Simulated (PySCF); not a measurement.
# C5H13As: a tour of settings, part 2 of 2

PySCF 2.14.0. Atoms count from 0.

### 4 NMR shieldings: LC-wPBE/pcSseg-1

The job: settings as JSON, then the geometry in Å.

```
{"job": {"kind": "nmr", "xc": "LC-wPBE", "basis": "pcSseg-1", "pop": false, "scf": {"max_cycle": 61}}, "charge": 4, "multiplicity": 1}
C     -3.310829    -0.134109     0.456934
C     -2.040044    -0.670720    -0.191906
C     -0.837741     0.226824     0.078880
As     0.814771    -0.446478    -0.792518
C      2.080275     0.674659     0.254588
C      3.524650     0.216181     0.096538
H     -4.154387    -0.788772     0.248929
H     -3.188927    -0.065062     1.536371
H     -3.544536     0.858149     0.075230
H     -1.832843    -1.675399     0.190404
H     -2.190876    -0.755128    -1.273164
H     -0.676817     0.322227     1.156213
H     -1.038261     1.230541    -0.310995
H      0.947200    -1.642227     0.122569
H      1.796541     0.662193     1.310215
H      1.980467     1.706678    -0.097601
H      3.824558     0.255895    -0.950872
H      4.201561     0.846529     0.673074
H      3.635434    -0.812731     0.439980
```

Level: GIAO LC-wPBE/pcSseg-1 NMR shielding, non-relativistic, gas phase.

Output:

```text
final grid: 138952 points
cycle   1  E = -2430.4031136094  dE =  2.820e+00  |g| = 1.393e+00  |ddm| = 3.678e+00
cycle   2  E = -2428.1615118691  dE =  2.242e+00  |g| = 2.600e+00  |ddm| = 3.441e+00
cycle   3  E = -2430.4273046092  dE = -2.266e+00  |g| = 1.073e+00  |ddm| = 2.960e+00
cycle   4  E = -2430.8184540047  dE = -3.911e-01  |g| = 3.325e-01  |ddm| = 8.813e-01
cycle   5  E = -2430.8652231829  dE = -4.677e-02  |g| = 1.492e-01  |ddm| = 4.805e-01
cycle   6  E = -2430.8759819509  dE = -1.076e-02  |g| = 9.236e-02  |ddm| = 2.559e-01
cycle   7  E = -2430.8794669283  dE = -3.485e-03  |g| = 6.657e-02  |ddm| = 1.074e-01
cycle   8  E = -2430.8829147653  dE = -3.448e-03  |g| = 4.003e-02  |ddm| = 1.261e-01
cycle   9  E = -2430.8860165142  dE = -3.102e-03  |g| = 2.537e-02  |ddm| = 1.258e-01
cycle  10  E = -2430.8875234153  dE = -1.507e-03  |g| = 2.473e-02  |ddm| = 6.333e-02
[... 16 cycles left out ...]
cycle  27  E = -2430.8985066856  dE = -1.374e-07  |g| = 1.672e-04  |ddm| = 1.210e-03
cycle  28  E = -2430.8985067309  dE = -4.531e-08  |g| = 9.378e-05  |ddm| = 9.047e-04
cycle  29  E = -2430.8985067587  dE = -2.782e-08  |g| = 7.133e-05  |ddm| = 4.118e-04
cycle  30  E = -2430.8985067736  dE = -1.489e-08  |g| = 5.206e-05  |ddm| = 2.833e-04
cycle  31  E = -2430.8985067884  dE = -1.479e-08  |g| = 3.486e-05  |ddm| = 4.836e-04
cycle  32  E = -2430.8985067959  dE = -7.456e-09  |g| = 2.655e-05  |ddm| = 3.099e-04
cycle  33  E = -2430.8985068121  dE = -1.620e-08  |g| = 1.864e-05  |ddm| = 1.932e-04
cycle  34  E = -2430.8985068144  dE = -2.374e-09  |g| = 1.281e-05  |ddm| = 1.759e-04
cycle  35  E = -2430.8985068155  dE = -1.090e-09  |g| = 9.082e-06  |ddm| = 1.351e-04
cycle  36  E = -2430.8985068160  dE = -4.889e-10  |g| = 6.419e-06  |ddm| = 9.702e-05
converged SCF energy = -2430.8985068160

GIAO shielding tensors (ppm)
atom      isotropic    diamagn.    paramagn.     s11        s22        s33       span
  0 C   154561.595     254.407  154307.189  -6275.820   4256.449 465704.156 471979.977
  1 C   111225.376     264.565  110960.812  -4652.030   2267.098 336061.061 340713.091
  2 C    53761.900     268.876   53493.024 -17997.305   1755.781 177527.223 195524.529
  3 As   68350.662    2879.627   65471.035 -139603.361   -674.449 345329.795 484933.156
  4 C    12580.468     258.690   12321.778 -23005.332     99.943  60646.792  83652.123
  5 C    11396.545     256.639   11139.906 -29164.824    126.189  63228.269  92393.092
  6 H     1874.277      18.189    1856.088  -4427.671     13.210  10037.293  14464.965
  7 H     3176.873      21.407    3155.466  -4605.876      5.094  14131.401  18737.277
  8 H      325.288      25.140     300.148  -6343.665    -21.546   7341.077  13684.742
  9 H      251.687      27.152     224.535  -5120.610    -19.904   5895.574  11016.184
 10 H     1532.283      28.301    1503.982  -3286.320     10.900   7872.268  11158.588
 11 H     1506.078      35.800    1470.279  -1667.467      4.237   6181.464   7848.931
 12 H     1292.754      33.378    1259.376  -2879.187      9.052   6748.398   9627.585
 13 H     -330.570      28.249    -358.819  -1332.344     11.330    329.303   1661.647
 14 H      324.062      31.100     292.962    -45.613     11.058   1006.740   1052.353
 15 H     -346.031      29.240    -375.270  -1854.742     22.827    793.822   2648.564
 16 H      474.910      23.050     451.860      1.420      7.121   1416.190   1414.770
 17 H      100.987      17.310      83.677   -534.512     21.267    816.206   1350.718
 18 H     -498.548      25.202    -523.750  -2616.758     21.361   1099.754   3716.512
```

Wall time 1.8 min (1 thread of Arm Neoverse V1, shared host); peak memory 1.2 GiB.

Why it failed: The SCF converged, but the response equations did not. Besides, the charge was set to +4 in this input. Numbers from the part that failed are no properties of the molecule.

### 5 NMR shieldings: PBE/6-31G* in chloroform

Same as in step 4 but for these lines:

```diff
@@ -1,2 +1,2 @@
-{"job": {"kind": "nmr", "xc": "LC-wPBE", "basis": "pcSseg-1", "pop": false, "scf": {"max_cycle": 61}}, "charge": 4, "multiplicity": 1}
+{"job": {"kind": "nmr", "xc": "PBE", "basis": "6-31G*", "solvent": "chloroform", "pop": true}, "charge": 0, "multiplicity": 1}
 C     -3.310829    -0.134109     0.456934
```

With the program's defaults for keys left out, this is: GIAO PBE/6-31G* NMR shielding, non-relativistic, IEF-PCM chloroform.

Output:

```text
coarse grid: 65368 points
cycle   1  E = -2433.1759790826  dE = -5.955e-01  |g| = 7.026e-01  |ddm| = 3.728e+00
cycle   2  E = -2433.0009341044  dE =  1.750e-01  |g| = 1.058e+00  |ddm| = 1.813e+00
cycle   3  E = -2433.2999303185  dE = -2.990e-01  |g| = 9.570e-02  |ddm| = 1.168e+00
cycle   4  E = -2433.3025822897  dE = -2.652e-03  |g| = 3.698e-02  |ddm| = 1.626e-01
cycle   5  E = -2433.3029040349  dE = -3.217e-04  |g| = 8.074e-03  |ddm| = 3.573e-02
cycle   6  E = -2433.3029176559  dE = -1.362e-05  |g| = 2.230e-03  |ddm| = 1.045e-02
cycle   7  E = -2433.3029189815  dE = -1.326e-06  |g| = 7.133e-04  |ddm| = 3.485e-03
final grid: 138952 points
cycle   8  E = -2433.3029052867  dE =  9.308e-08  |g| = 1.099e-03  |ddm| = 2.607e-03
cycle   9  E = -2433.3029046840  dE =  6.027e-07  |g| = 1.871e-03  |ddm| = 2.773e-03
cycle  10  E = -2433.3029055441  dE = -8.601e-07  |g| = 2.025e-04  |ddm| = 1.889e-03
cycle  11  E = -2433.3029055521  dE = -7.974e-09  |g| = 1.712e-05  |ddm| = 1.937e-04
cycle  12  E = -2433.3029055522  dE = -9.004e-11  |g| = 4.503e-06  |ddm| = 2.014e-05
converged SCF energy = -2433.3029055522

GIAO shielding tensors (ppm)
atom      isotropic    diamagn.    paramagn.     s11        s22        s33       span
  0 C      174.350     246.323     -71.973    162.062    167.781    193.206     31.144
  1 C      166.300     243.964     -77.664    154.688    163.788    180.423     25.735
  2 C      159.472     246.449     -86.977    133.227    161.547    183.642     50.416
  3 As    1627.125    2877.698   -1250.573   1501.268   1666.364   1713.744    212.477
  4 C      167.484     246.182     -78.699    147.388    171.517    183.546     36.158
  5 C      177.123     245.542     -68.419    166.631    170.716    194.020     27.389
  6 H       30.985      28.228       2.757     26.430     28.520     38.004     11.574
  7 H       31.270      29.577       1.693     27.372     29.885     36.554      9.182
  8 H       31.309      29.386       1.923     27.452     29.848     36.628      9.176
  9 H       30.471      30.967      -0.496     24.555     32.091     34.765     10.211
 10 H       30.359      30.520      -0.160     24.615     31.644     34.819     10.203
 11 H       30.216      32.661      -2.445     24.426     31.426     34.795     10.369
 12 H       30.566      32.158      -1.592     25.410     31.243     35.045      9.635
 13 H       28.750      32.033      -3.283     21.777     25.972     38.500     16.723
 14 H       30.074      31.600      -1.526     24.107     30.410     35.705     11.598
 15 H       30.510      31.130      -0.620     24.953     30.458     36.119     11.166
 16 H       30.936      28.808       2.128     26.378     29.673     36.758     10.380
 17 H       30.815      28.036       2.779     25.882     28.214     38.349     12.468
 18 H       31.045      29.149       1.896     26.218     30.139     36.777     10.559
```

It took 18 s on 1 thread of Arm Neoverse V1, shared host; peak memory 0.97 GiB.

Key values: σ C2 159.5, C1 166.3, C4 167.5, C0 174.3, H13 28.75, H14 30.29 ppm (means over like atoms).

### 6 Shielding tensors: WP04/pcSseg-1

Same as in step 5 but for these lines:

```diff
@@ -1,2 +1,2 @@
-{"job": {"kind": "nmr", "xc": "PBE", "basis": "6-31G*", "solvent": "chloroform", "pop": true}, "charge": 0, "multiplicity": 1}
+{"job": {"kind": "nmr", "xc": "WP04", "basis": "pcSseg-1", "pop": true}, "charge": 0, "multiplicity": 1}
 C     -3.310829    -0.134109     0.456934
```

With the program's defaults for keys left out, this is: GIAO WP04/pcSseg-1 NMR shielding, non-relativistic, gas phase.

Output:

```text
coarse grid: 65368 points
cycle   1  E = -2450.9583408748  dE = -6.695e-01  |g| = 7.805e-01  |ddm| = 3.811e+00
cycle   2  E = -2450.8418235761  dE =  1.165e-01  |g| = 9.687e-01  |ddm| = 1.436e+00
cycle   3  E = -2451.0969786950  dE = -2.552e-01  |g| = 1.201e-01  |ddm| = 9.334e-01
cycle   4  E = -2451.0999520589  dE = -2.973e-03  |g| = 6.805e-02  |ddm| = 2.146e-01
cycle   5  E = -2451.1008811360  dE = -9.291e-04  |g| = 6.830e-03  |ddm| = 6.218e-02
cycle   6  E = -2451.1008915218  dE = -1.039e-05  |g| = 3.005e-03  |ddm| = 1.104e-02
cycle   7  E = -2451.1008935156  dE = -1.994e-06  |g| = 7.229e-04  |ddm| = 3.284e-03
final grid: 138952 points
cycle   8  E = -2451.1008103361  dE = -1.854e-08  |g| = 9.597e-04  |ddm| = 3.003e-03
cycle   9  E = -2451.1008100197  dE =  3.164e-07  |g| = 1.442e-03  |ddm| = 2.134e-03
cycle  10  E = -2451.1008105609  dE = -5.412e-07  |g| = 1.422e-04  |ddm| = 1.317e-03
cycle  11  E = -2451.1008105644  dE = -3.562e-09  |g| = 2.162e-05  |ddm| = 1.236e-04
cycle  12  E = -2451.1008105645  dE = -1.219e-10  |g| = 4.227e-06  |ddm| = 2.395e-05
converged SCF energy = -2451.1008105645

GIAO shielding tensors (ppm)
atom      isotropic    diamagn.    paramagn.     s11        s22        s33       span
  0 C      154.288     244.957     -90.669    141.619    146.916    174.330     32.711
  1 C      146.515     248.977    -102.462    135.038    143.739    160.768     25.730
  2 C      141.286     255.518    -114.231    114.763    142.773    166.322     51.559
  3 As    1361.802    2883.633   -1521.831   1252.110   1397.938   1435.357    183.247
  4 C      149.026     252.306    -103.280    129.506    152.450    165.122     35.616
  5 C      157.839     244.724     -86.885    147.894    151.198    174.426     26.533
  6 H       30.725      25.789       4.936     26.402     27.954     37.819     11.417
  7 H       31.008      29.799       1.209     27.085     29.585     36.354      9.270
  8 H       31.035      29.213       1.822     27.219     29.455     36.431      9.212
  9 H       30.638      32.976      -2.338     25.139     31.890     34.884      9.745
 10 H       30.497      32.092      -1.595     25.187     31.374     34.929      9.742
 11 H       30.288      37.093      -6.805     24.976     31.394     34.495      9.518
 12 H       30.771      35.925      -5.154     25.910     31.288     35.114      9.204
 13 H       29.232      34.515      -5.283     22.573     26.841     38.282     15.709
 14 H       30.135      34.974      -4.838     24.761     30.339     35.306     10.545
 15 H       30.676      33.547      -2.871     25.520     30.399     36.109     10.588
 16 H       30.776      28.704       2.072     26.385     29.350     36.592     10.207
 17 H       30.515      25.935       4.580     25.858     27.614     38.072     12.215
 18 H       30.930      29.602       1.328     26.253     29.928     36.609     10.356
```

Run time: 31 s. Hardware: 1 thread of Arm Neoverse V1, shared host; peak memory 1.2 GiB.

Key values: δ C2 33.8, C1 28.6, C4 26.1, C0 20.8, H13 2.77, H14 1.59 ppm (means over like atoms).

### 7 Run by run: NMR shifts

Isotropic shieldings (ppm) of some atoms, chosen among heavy atoms and hydrogens apart, means over like atoms, with basis size and wall time:

```tsv
run	C1	C4	C0	C5	H13	H6	As3	functions	time
revPBE/pcSseg-1	154.1	156.6	162.2	166.2	28.58	30.63	1430	191	53 s
PBE/6-31G* in chloroform	166.3	167.5	174.3	177.1	28.75	31.19	1627	128	18 s
WP04/pcSseg-1	146.5	149.0	154.3	157.8	29.23	30.92	1362	191	31 s
```

### 8 What came out

The summary covers parts 1 to 2.

| quantity | value |
| --- | --- |
| lowest singlet (wB97X/def2-SVPD) | 6.38 eV (194 nm), f = 0.095 |
| lowest triplet | 5.46 eV |
| potential on the surface of density 0.002 e/bohr³, 1st and 99th percentile | -0.93 V and 0.63 V |
| 13C shifts against TMS (revPBE/pcSseg-1) | 34.8, 28.6, 26.1, 20.5, 16.5 ppm |
| 1H shifts against TMS (revPBE/pcSseg-1, means over atoms taken as alike) | 3.18, 1.84, 1.66, 1.61, 1.36, 1.14 ppm |
| shieldings of As (revPBE/pcSseg-1) | As3 1430.3 ppm |
| range of the shielding of As3 | 1362 to 1627 ppm |
| property runs in this session | 5, of which 1 failed and 0 gave unsound results |

Single values in the summary come from the first sound run of each kind (wB97X/def2-SVPD; revPBE/pcSseg-1), which need not be the best level. The lowest singlet, at 6.38 eV, is HOMO→LUMO 0.68, HOMO→LUMO+1 0.17 and is bright. The lowest triplet lies 0.92 eV below the lowest singlet (triplets in Tamm-Dancoff, singlets in full TDDFT). At revPBE/pcSseg-1: The widest tensor belongs to As3: span 203 ppm, with a paramagnetic part of -1446 ppm. In ppm, As3 moves most: its shielding spreads over 265 ppm, from 1362 (WP04/pcSseg-1) to 1627 (PBE/6-31G* in chloroform). Spin-orbit coupling is left out, which matters for shieldings and couplings at and beside the heavy atoms.
